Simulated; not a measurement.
# BClFH3O: reaction (ligand exchange), part 3 of 4

Wanted: the energy profile along the reaction (ligand exchange), from relaxed end points and a band of images. Meant to form: B1–H6, H7–Cl2; to break: B1–Cl2, H7–H6. The start is a guess near the saddle point, from which both ends are pulled out.

RKS PBE/6-31G*. The steps go on from the part before.

## 7. Nudged elastic band

crystal.atoms is end A as relaxed above, and neb.final_atoms is end B, turned to lie on A. With 5 inner images the band has 7 in all. The start path is listed, through a guess of the saddle.

Contents of input.yaml:

```yaml
crystal:
  periodic: [false, false, false]
  atoms:
    - { symbol: B, position_ang: [-0.126961, -0.604874, -0.015592] }
    - { symbol: Cl, position_ang: [0.03024, -1.116038, 1.686869] }
    - { symbol: O, position_ang: [0.937672, -0.536457, -0.853226] }
    - { symbol: H, position_ang: [1.768465, -0.787446, -0.40594] }
    - { symbol: F, position_ang: [-1.330865, -0.285702, -0.479281] }
    - { symbol: H, position_ang: [0.20507, 2.662959, 0.595991] }
    - { symbol: H, position_ang: [0.241578, 2.385858, 1.292578] }
basis:
  gaussian: { orbitals: "6-31G*" }
hamiltonian:
  xc: pbe
neb:
  order_check: false
  images: 5
  f_tol: 0.05
  max_iterations: 60
  final_atoms:
    - { symbol: B, position_ang: [-0.3534628, 0.66307164, -0.70712391] }
    - { symbol: Cl, position_ang: [1.32709036, 0.07492633, 3.14847382] }
    - { symbol: O, position_ang: [0.46342729, -0.1043859, 0.08106962] }
    - { symbol: H, position_ang: [0.77021917, -0.91682017, -0.37448449] }
    - { symbol: F, position_ang: [-0.63718455, 0.26234799, -1.95165182] }
    - { symbol: H, position_ang: [-0.7987455, 1.68311331, -0.26369029] }
    - { symbol: H, position_ang: [0.95385502, 0.05604679, 1.88880608] }
  initial_path:
    images:
      - { positions_ang: [[-0.126961, -0.604874, -0.015592], [0.03024, -1.116038, 1.686869], [0.937672, -0.536457, -0.853226], [1.768465, -0.787446, -0.40594], [-1.330865, -0.285702, -0.479281], [0.20507, 2.662959, 0.595991], [0.241578, 2.385858, 1.292578]] }
      - { positions_ang: [[-0.08647516, -0.40600581, -0.00587579], [0.03330829, -0.72173902, 1.86518663], [1.02544951, -0.36909957, -0.8073729], [1.67783485, -0.85547281, -0.55200709], [-1.27450662, -0.20003275, -0.52709774], [0.16082907, 2.24836106, 0.54185323], [0.18875905, 2.0222889, 1.30671266]] }
      - { positions_ang: [[-0.04598931, -0.20713762, 0.00384042], [0.03637659, -0.32744005, 2.04350425], [1.11322701, -0.20174214, -0.7615198], [1.58720471, -0.92349963, -0.69807417], [-1.21814824, -0.1143635, -0.57491448], [0.11658815, 1.83376313, 0.48771546], [0.1359401, 1.65871981, 1.32084732]] }
      - { positions_ang: [[-0.00550347, -0.00826944, 0.01355663], [0.03944488, 0.06685893, 2.22182188], [1.20100452, -0.03438471, -0.7156667], [1.49657456, -0.99152644, -0.84414126], [-1.16178986, -0.02869425, -0.62273122], [0.07234722, 1.41916519, 0.4335777], [0.08312115, 1.29515071, 1.33498197]] }
      - { positions_ang: [[-0.12148991, 0.21551092, -0.22667021], [0.46866004, 0.06954806, 2.53070586], [0.95514544, -0.05771844, -0.45008793], [1.2544561, -0.96662435, -0.687589], [-0.98692142, 0.06831983, -1.06570475], [-0.21801702, 1.5071479, 0.20115503], [0.37336577, 0.88211607, 1.51959001]] }
      - { positions_ang: [[-0.23747636, 0.43929128, -0.46689706], [0.8978752, 0.0722372, 2.83958984], [0.70928637, -0.08105217, -0.18450915], [1.01233763, -0.94172226, -0.53103674], [-0.81205299, 0.16533391, -1.50867829], [-0.50838126, 1.5951306, -0.03126763], [0.6636104, 0.46908143, 1.70419804]] }
      - { positions_ang: [[-0.3534628, 0.66307164, -0.70712391], [1.32709036, 0.07492633, 3.14847382], [0.46342729, -0.1043859, 0.08106962], [0.77021917, -0.91682017, -0.37448449], [-0.63718455, 0.26234799, -1.95165182], [-0.7987455, 1.68311331, -0.26369029], [0.95385502, 0.05604679, 1.88880608]] }
```

On the command line:

```bash
> dft run input.yaml --threads 1 --pin off --max-ram 2048MiB --backend cpu --events-out ev --progress --plain --runs-dir out
```

Output (excerpt; [...] marks lines left out):

```text
Warning: RAYON_NUM_THREADS=1 ignored (pool sized by the plan → 1); use --threads N
[...]
Functional definition: PBE
[...]
771 factors; their error is unknown
[...]
mean field -18003.32426913 eV, -661.6099637989 hartree, gradient 1.6e-5 eV, S^2 0.000000; 0 other end points of the search recorded, 0 dependent functions left out
[...]
reference -18003.32429245 eV, -661.6099646560 hartree; 21, 21 occupied and 49, 49 virtual orbitals, 771 factors
771 factors; their error is unknown
[...]
Atom 3 at     1.298999    -0.922143    -0.898144 Å, force    -0.001211    -0.001011     0.000262 eV/Å
Atom 4 at    -1.128184    -0.172609    -0.407122 Å, force    -0.001869     0.000853    -0.002462 eV/Å
Atom 5 at     0.051690     1.571852     0.273506 Å, force    -0.000368     0.003510    -0.004040 eV/Å
Atom 6 at     0.080781     1.150879     1.167275 Å, force     0.000562     0.004875     0.006602 eV/Å
Dipole moment:     0.089814     0.058904    -0.384045 e Å
this run last wrote the band of iteration 26 to <dir>; this run last wrote the band within `neb.f_tol` of iteration 23 to <dir>
```

Wall time 2.8 min (1 thread of Arm Neoverse V2, shared host); peak memory 0.12 GiB.

## 8. Images and barrier

The 5 inner images lie between the fixed ends 0 and 6. Energy is taken from image 0, and the path length is the program's own coordinate along the band.

| image | path (Å) | energy (eV) | B1–H6 (Å) | H7–Cl2 (Å) | B1–Cl2 (Å) | H7–H6 (Å) | band force (eV/Å) |
| --- | --- | --- | --- | --- | --- | --- | --- |
| 0 | 0.000 | 0.0000 | 3.34 | 3.53 | 1.78 | 0.75 | - |
| 1 | 1.079 | 0.2806 | 2.47 | 2.69 | 1.79 | 0.75 | 0.015 |
| 2 | 2.158 | 0.4289 | 2.19 | 2.35 | 1.79 | 0.75 | 0.020 |
| 3* | 3.237 | 1.8297 | 1.34 | 1.65 | 2.19 | 0.99 | 0.009 |
| 4 | 4.633 | 0.7435 | 1.21 | 1.30 | 3.42 | 2.13 | 0.003 |
| 5 | 6.029 | 0.5976 | 1.20 | 1.31 | 3.72 | 2.84 | 0.002 |
| 6 | 7.425 | 0.5472 | 1.20 | 1.31 | 4.25 | 3.22 | - |

The star marks the climbing image.

image, energy (eV) and a bar:
```
        0      0.000 
        1      0.281 #####
        2      0.429 #######
        3      1.830 ##############################
        4      0.743 ############
        5      0.598 ##########
        6      0.547 #########
```

How the highest energy settled:

| iteration | highest image above image 0 (eV) | largest band force (eV/Å) |
| --- | --- | --- |
| 1 | 4.4248 | 19.834 |
| 3 | 2.2598 | 3.023 |
| 5 | 1.9136 | 10.086 |
| 7 | 1.1171 | 2.357 |
| 9 | 1.0362 | 0.510 |
| 11 | 1.6215 | 0.906 |
| 13 | 1.8331 | 0.386 |
| 15 | 1.8501 | 0.149 |
| 17 | 1.8437 | 0.107 |
| 19 | 1.8379 | 0.103 |
| 21 | 1.8357 | 0.074 |
| 23 | 1.8312 | 0.027 |
| 25 | 1.8297 | 0.058 |
| 26 | 1.8297 | 0.020 |

Positions of all images (Å):

```xyz
7
image=0 dE=0.0000
B    -0.127   -0.605   -0.016
Cl    0.030   -1.116    1.687
O     0.938   -0.536   -0.853
H     1.768   -0.787   -0.406
F    -1.331   -0.286   -0.479
H     0.205    2.663    0.596
H     0.242    2.386    1.293
7
image=1 dE=0.2806
B    -0.062   -0.335    0.124
Cl   -0.030   -0.764    1.859
O     0.996   -0.257   -0.715
H     1.766   -0.823   -0.618
F    -1.243   -0.033   -0.410
H     0.180    2.101    0.443
H     0.118    1.828    1.139
7
image=2 dE=0.4289
B     0.074   -0.255    0.288
Cl   -0.065   -0.429    2.068
O     1.317   -0.325   -0.260
H     1.284   -0.666   -1.172
F    -1.045   -0.217   -0.449
H     0.086    1.939    0.320
H     0.073    1.671    1.025
7
image=3 dE=1.8297
B     0.065    0.255    0.033
Cl    0.077   -0.149    2.184
O     1.280   -0.017   -0.531
H     1.299   -0.922   -0.898
F    -1.128   -0.173   -0.407
H     0.052    1.572    0.274
H     0.081    1.151    1.167
7
image=4 dE=0.7435
B    -0.025    0.457   -0.487
Cl    0.243    0.048    2.897
O     1.209   -0.076   -0.669
H     1.158   -0.986   -1.030
F    -1.142   -0.211   -0.810
H    -0.103    1.567   -0.023
H     0.386    0.920    1.943
7
image=5 dE=0.5976
B    -0.230    0.612   -0.582
Cl    0.598    0.103    3.009
O     0.963    0.032   -0.237
H     1.039   -0.878   -0.595
F    -1.117   -0.064   -1.320
H    -0.456    1.724   -0.198
H     0.929    0.188    1.745
7
image=6 dE=0.5472
B    -0.353    0.663   -0.707
Cl    1.327    0.075    3.148
O     0.463   -0.104    0.081
H     0.770   -0.917   -0.374
F    -0.637    0.262   -1.952
H    -0.799    1.683   -0.264
H     0.954    0.056    1.889
```

## 9. Frequencies at the highest image

The geometry is the highest inner image of the first converged band.

Contents of input.yaml:

```yaml
crystal:
  periodic: [false, false, false]
  atoms:
    - { symbol: B, position_ang: [0.065154, 0.255454, 0.033326] }
    - { symbol: Cl, position_ang: [0.076762, -0.148538, 2.183987] }
    - { symbol: O, position_ang: [1.279996, -0.016595, -0.53143] }
    - { symbol: H, position_ang: [1.298999, -0.922143, -0.898144] }
    - { symbol: F, position_ang: [-1.128184, -0.172609, -0.407122] }
    - { symbol: H, position_ang: [0.05169, 1.571852, 0.273506] }
    - { symbol: H, position_ang: [0.080781, 1.150879, 1.167275] }
basis:
  gaussian: { orbitals: "6-31G*" }
hamiltonian:
  xc: pbe
phonons: {}
```

On the command line:

```bash
> dft run input.yaml --threads 1 --pin off --max-ram 2048MiB --backend cpu --events-out ev --progress --plain --runs-dir out
```

Output (excerpt; [...] marks lines left out):

```text
Warning: RAYON_NUM_THREADS=1 ignored (pool sized by the plan → 1); use --threads N
[...]
[... 1 set-up line as earlier in the session ...]
[...]
771 factors; their error is unknown
[...]
mean field -18001.49457347 eV, -661.5427237237 hartree, gradient 7.0e-5 eV, S^2 0.000000; 0 other end points of the search recorded, 0 dependent functions left out
[...]
reference -18001.49459525 eV, -661.5427245243 hartree; 21, 21 occupied and 49, 49 virtual orbitals, 771 factors
[...]
reference -18001.49458896 eV, -661.5427242929 hartree; 21, 21 occupied and 49, 49 virtual orbitals, 771 factors
[...]
771 factors; their error is unknown
mean field -18001.49444439 eV, -661.5427189800 hartree, gradient 2.3e-6 eV, S^2 0.000000; 0 other end points of the search recorded, 0 dependent functions left out
[...]
reference -18001.49446616 eV, -661.5427197802 hartree; 21, 21 occupied and 49, 49 virtual orbitals, 771 factors
```

## 10. More of the same log: vibrations at the highest image of the band

Output, continued (excerpt; [...] marks lines left out):

```text
[...]
771 factors; their error is unknown
mean field -18001.49445074 eV, -661.5427192133 hartree, gradient 1.3e-6 eV, S^2 0.000000; 0 other end points of the search recorded, 0 dependent functions left out
[...]
reference -18001.49447253 eV, -661.5427200144 hartree; 21, 21 occupied and 49, 49 virtual orbitals, 771 factors
[...]
771 factors; their error is unknown
[...]
WARN: phonons: modes at or below zero, which the zero-point energy, F, S and C_V leave out: 1, the lowest at -825.45 cm⁻¹. A minimum has none, and a first-order saddle one
[...]
Atom 3 at     1.298999    -0.922143    -0.898144 Å, force    -0.001140    -0.001012     0.000249 eV/Å
Atom 4 at    -1.128184    -0.172609    -0.407122 Å, force    -0.001916     0.000830    -0.002401 eV/Å
Atom 5 at     0.051690     1.571852     0.273506 Å, force    -0.000300     0.003587    -0.004145 eV/Å
Atom 6 at     0.080781     1.150879     1.167275 Å, force     0.000578     0.004742     0.006604 eV/Å
Dipole moment:     0.089815     0.058905    -0.384046 e Å
Vibrations: -825.45 230.91 257.75 333.92 480.12 720.25 747.62 941.03 1083.36 1112.42 1329.75 1430.47 1702.10 2137.47 3680.37 cm⁻¹, zero-point energy 1.003498 eV
```

It took 37 s on 1 thread of Arm Neoverse V2, shared host; peak memory 0.098 GiB.

Of 15 modes, 1 is imaginary by more than 30 cm⁻¹ (825i cm⁻¹).

## 11. The band again, with other settings

crystal.atoms is end A as relaxed above, and neb.final_atoms is end B, turned to lie on A. With 5 inner images the band has 7 in all. The start path is listed, through a guess of the saddle.

Contents of input.yaml:

```yaml
crystal:
  periodic: [false, false, false]
  atoms:
    - { symbol: B, position_ang: [-0.126961, -0.604874, -0.015592] }
    - { symbol: Cl, position_ang: [0.03024, -1.116038, 1.686869] }
    - { symbol: O, position_ang: [0.937672, -0.536457, -0.853226] }
    - { symbol: H, position_ang: [1.768465, -0.787446, -0.40594] }
    - { symbol: F, position_ang: [-1.330865, -0.285702, -0.479281] }
    - { symbol: H, position_ang: [0.20507, 2.662959, 0.595991] }
    - { symbol: H, position_ang: [0.241578, 2.385858, 1.292578] }
basis:
  gaussian: { orbitals: "6-31G*" }
hamiltonian:
  xc: pbe
neb:
  order_check: false
  images: 5
  f_tol: 0.05
  max_iterations: 10
  final_atoms:
    - { symbol: B, position_ang: [-0.3534628, 0.66307164, -0.70712391] }
    - { symbol: Cl, position_ang: [1.32709036, 0.07492633, 3.14847382] }
    - { symbol: O, position_ang: [0.46342729, -0.1043859, 0.08106962] }
    - { symbol: H, position_ang: [0.77021917, -0.91682017, -0.37448449] }
    - { symbol: F, position_ang: [-0.63718455, 0.26234799, -1.95165182] }
    - { symbol: H, position_ang: [-0.7987455, 1.68311331, -0.26369029] }
    - { symbol: H, position_ang: [0.95385502, 0.05604679, 1.88880608] }
  initial_path:
    images:
      - { positions_ang: [[-0.126961, -0.604874, -0.015592], [0.03024, -1.116038, 1.686869], [0.937672, -0.536457, -0.853226], [1.768465, -0.787446, -0.40594], [-1.330865, -0.285702, -0.479281], [0.20507, 2.662959, 0.595991], [0.241578, 2.385858, 1.292578]] }
      - { positions_ang: [[-0.08647516, -0.40600581, -0.00587579], [0.03330829, -0.72173902, 1.86518663], [1.02544951, -0.36909957, -0.8073729], [1.67783485, -0.85547281, -0.55200709], [-1.27450662, -0.20003275, -0.52709774], [0.16082907, 2.24836106, 0.54185323], [0.18875905, 2.0222889, 1.30671266]] }
      - { positions_ang: [[-0.04598931, -0.20713762, 0.00384042], [0.03637659, -0.32744005, 2.04350425], [1.11322701, -0.20174214, -0.7615198], [1.58720471, -0.92349963, -0.69807417], [-1.21814824, -0.1143635, -0.57491448], [0.11658815, 1.83376313, 0.48771546], [0.1359401, 1.65871981, 1.32084732]] }
      - { positions_ang: [[-0.00550347, -0.00826944, 0.01355663], [0.03944488, 0.06685893, 2.22182188], [1.20100452, -0.03438471, -0.7156667], [1.49657456, -0.99152644, -0.84414126], [-1.16178986, -0.02869425, -0.62273122], [0.07234722, 1.41916519, 0.4335777], [0.08312115, 1.29515071, 1.33498197]] }
      - { positions_ang: [[-0.12148991, 0.21551092, -0.22667021], [0.46866004, 0.06954806, 2.53070586], [0.95514544, -0.05771844, -0.45008793], [1.2544561, -0.96662435, -0.687589], [-0.98692142, 0.06831983, -1.06570475], [-0.21801702, 1.5071479, 0.20115503], [0.37336577, 0.88211607, 1.51959001]] }
      - { positions_ang: [[-0.23747636, 0.43929128, -0.46689706], [0.8978752, 0.0722372, 2.83958984], [0.70928637, -0.08105217, -0.18450915], [1.01233763, -0.94172226, -0.53103674], [-0.81205299, 0.16533391, -1.50867829], [-0.50838126, 1.5951306, -0.03126763], [0.6636104, 0.46908143, 1.70419804]] }
      - { positions_ang: [[-0.3534628, 0.66307164, -0.70712391], [1.32709036, 0.07492633, 3.14847382], [0.46342729, -0.1043859, 0.08106962], [0.77021917, -0.91682017, -0.37448449], [-0.63718455, 0.26234799, -1.95165182], [-0.7987455, 1.68311331, -0.26369029], [0.95385502, 0.05604679, 1.88880608]] }
```

On the command line:

```bash
> dft run input.yaml --threads 1 --pin off --max-ram 2048MiB --backend cpu --events-out ev --progress --plain --runs-dir out
```

Output:

```text
Warning: RAYON_NUM_THREADS=1 ignored (pool sized by the plan → 1); use --threads N
[... 6 set-up lines as earlier in the session ...]
771 factors; their error is unknown
mean field evaluation 1: about -17998.7770 eV, gradient 5.3e1 eV
mean field evaluation 2: about -17981.6244 eV, gradient 1.1e2 eV
mean field evaluation 4: about -18003.3012 eV, gradient 6.6e0 eV
mean field evaluation 8: about -18003.3242 eV, gradient 1.8e-1 eV
mean field evaluation 16: about -18003.3243 eV, gradient 1.6e-5 eV
mean field -18003.32426913 eV, -661.6099637989 hartree, gradient 1.6e-5 eV, S^2 0.000000; 0 other end points of the search recorded, 0 dependent functions left out
[... 3 lines left out ...]
mean field -18002.77702918 eV, -661.5898531017 hartree, gradient 2.7e-5 eV, S^2 0.000000; 0 other end points of the search recorded, 0 dependent functions left out
[... 2 lines left out ...]
NEB end point (image 0): max|allowed force component| = 2.459e-2 eV/Å (the criterion of neb.relax_end_points is 1.000e-2)
NEB end point (image 6): max|allowed force component| = 1.394e-2 eV/Å (the criterion of neb.relax_end_points is 1.000e-2)
[... 2 lines left out ...]
mean field -18002.52610433 eV, -661.5806317838 hartree, gradient 5.4e-5 eV, S^2 0.000000; 0 other end points of the search recorded, 0 dependent functions left out
[... 4 lines left out ...]
mean field -18001.43845238 eV, -661.5406613116 hartree, gradient 5.3e-5 eV, S^2 0.000000; 0 other end points of the search recorded, 0 dependent functions left out
[... 3 lines left out ...]
mean field -18000.13881391 eV, -661.4929004791 hartree, gradient 1.5e-5 eV, S^2 0.000000; 0 other end points of the search recorded, 0 dependent functions left out
[... 4 lines left out ...]
mean field -17998.89950357 eV, -661.4473566639 hartree, gradient 1.5e-5 eV, S^2 0.000000; 0 other end points of the search recorded, 0 dependent functions left out
[... 3 lines left out ...]
mean field -17999.58421965 eV, -661.4725195159 hartree, gradient 5.9e-5 eV, S^2 0.000000; 0 other end points of the search recorded, 0 dependent functions left out
[... from here on, the SCF cycles and remarks between the steps are left out, and one step in 2 is shown ...]
NEB iter   1: max|band force component| = 1.983e1 eV/Å  barrier→ = 4.4248 eV  barrier← = 3.8775 eV  Δτ_max = 0.2000 Å  (179 SCF iters)
NEB iter   2: max|band force component| = 4.139e0 eV/Å  barrier→ = 2.1958 eV  barrier← = 1.6485 eV  Δτ_max = 0.2000 Å  (158 SCF iters)
NEB iter   4: max|band force component| = 2.062e1 eV/Å  barrier→ = 3.6979 eV  barrier← = 3.1507 eV  Δτ_max = 0.1014 Å  (154 SCF iters)
NEB iter   6: max|band force component| = 3.819e0 eV/Å  barrier→ = 1.1764 eV  barrier← = 0.6292 eV  Δτ_max = 0.1962 Å  (153 SCF iters)
NEB iter   8: max|band force component| = 8.389e-1 eV/Å  barrier→ = 1.0349 eV  barrier← = 0.4877 eV  Δτ_max = 0.1389 Å  (142 SCF iters)
NEB iter  10: max|band force component| = 9.609e-1 eV/Å  barrier→ = 1.5068 eV  barrier← = 0.9596 eV  CI = image 3  Δτ_max = 0.1008 Å  (145 SCF iters)
[...]
this run last wrote the band of iteration 10 to <dir>
Error: NEB band did not converge after 10 iterations: max|band force component| = 9.61e-1 eV/Å (threshold 5.0e-2); raise `neb.max_iterations` in a new run, which can start from the last band evaluated (`neb.initial_path`, with `crystal.atoms` and `neb.final_atoms` set to its first and last images), add images, or start from endpoints closer to local minima. Where this run's directory can be resumed (`checkpoint.write`), a resume goes on for up to `neb.max_iterations` more; to start a new run from the last band, take its images' positions from the `neb_iteration` event of iteration 10 (`data.images[].positions_ang`), in the event stream of the run that computed that iteration (not this run's, if it was resumed behind it). With `checkpoint.write`, `steps/00-neb/state/checkpoint.json` in the run directory holds the last saved band, under `neb.evaluated.images[].positions_ang` (a band under a hybrid functional on support functions is neither saved nor resumed: `neb.initial_path` says where its path is): check the last entry of `neb.iterations` there, which is earlier than 10 if that iteration was not saved or its write failed. If the band's step has no `state` directory and holds `state.next`, a write was cut short, and the file is under `state.next` instead (behind a loss of power it can be under `state.prev`)
this run wrote the band of iteration 10 to <dir> as well, whether or not its events were kept: a new run's `neb.initial_path` can list its `images[].positions_ang`
a run's events are kept only if it was started with --events-out <file>, and are in that file
```

Wall time 67 s (1 thread of Arm Neoverse V2, shared host); peak memory 0.1 GiB.

## 12. Images and barrier

The run ended unconverged after 10 band iterations. The table shows its last band, which is no minimum-energy path. The 5 inner images lie between the fixed ends 0 and 6. Energy is taken from image 0, and the path length is the program's own coordinate along the band.

| image | path (Å) | energy (eV) | B1–H6 (Å) | H7–Cl2 (Å) | B1–Cl2 (Å) | H7–H6 (Å) | band force (eV/Å) |
| --- | --- | --- | --- | --- | --- | --- | --- |
| 0 | 0.000 | 0.0000 | 3.34 | 3.53 | 1.78 | 0.75 | - |
| 1 | 1.165 | 0.3304 | 2.39 | 2.64 | 1.79 | 0.75 | 0.322 |
| 2 | 2.329 | 0.6206 | 2.02 | 2.27 | 1.86 | 0.76 | 0.954 |
| 3* | 3.480 | 1.5068 | 1.26 | 1.39 | 2.46 | 1.25 | 0.961 |
| 4 | 4.716 | 0.7574 | 1.20 | 1.30 | 3.38 | 2.13 | 0.445 |
| 5 | 5.951 | 0.5889 | 1.20 | 1.31 | 3.78 | 2.83 | 0.196 |
| 6 | 7.188 | 0.5472 | 1.20 | 1.31 | 4.25 | 3.22 | - |

The star marks the climbing image.

image, energy (eV) and a bar:
```
        0      0.000 
        1      0.330 #######
        2      0.621 ############
        3      1.507 ##############################
        4      0.757 ###############
        5      0.589 ############
        6      0.547 ###########
```

## 13. A trajectory let go at the top

It starts at the highest inner image of the first converged band: 200 steps of 0.5 fs at constant energy, with velocities drawn for 300 K.

Contents of input.yaml:

```yaml
crystal:
  periodic: [false, false, false]
  atoms:
    - { symbol: B, position_ang: [0.065154, 0.255454, 0.033326] }
    - { symbol: Cl, position_ang: [0.076762, -0.148538, 2.183987] }
    - { symbol: O, position_ang: [1.279996, -0.016595, -0.53143] }
    - { symbol: H, position_ang: [1.298999, -0.922143, -0.898144] }
    - { symbol: F, position_ang: [-1.128184, -0.172609, -0.407122] }
    - { symbol: H, position_ang: [0.05169, 1.571852, 0.273506] }
    - { symbol: H, position_ang: [0.080781, 1.150879, 1.167275] }
basis:
  gaussian: { orbitals: "6-31G*" }
hamiltonian:
  xc: pbe
md:
  timestep: 0.5
  n_steps: 200
  ensemble: nve
  temperature: 300.0
  initial_velocities: maxwell_boltzmann
  seed: 10413
```

On the command line:

```bash
> dft run input.yaml --threads 1 --pin off --max-ram 2048MiB --backend cpu --events-out ev --progress --plain --runs-dir out
```

Output (excerpt; [...] marks lines left out):

```text
Warning: RAYON_NUM_THREADS=1 ignored (pool sized by the plan → 1); use --threads N
[...]
[... 1 set-up line as earlier in the session ...]
[...]
771 factors; their error is unknown
[...]
mean field -18001.49457347 eV, -661.5427237237 hartree, gradient 7.0e-5 eV, S^2 0.000000; 0 other end points of the search recorded, 0 dependent functions left out
[...]
reference -18001.49459525 eV, -661.5427245243 hartree; 21, 21 occupied and 49, 49 virtual orbitals, 771 factors
[...]
md step    96: t =    48.00 fs  T =   961.8 K  F+E_penalty+E_count = -18001.92217106 eV  E_kin = 0.621590 eV  conserved = -18001.30058097 eV  (27 SCF iters)
md step    97: t =    48.50 fs  T =   994.4 K  F+E_penalty+E_count = -18001.94325677 eV  E_kin = 0.642664 eV  conserved = -18001.30059310 eV  (26 SCF iters)
md step    98: t =    49.00 fs  T =  1025.6 K  F+E_penalty+E_count = -18001.96340701 eV  E_kin = 0.662818 eV  conserved = -18001.30058856 eV  (27 SCF iters)
```

(Part 3 of 4 ends here.)
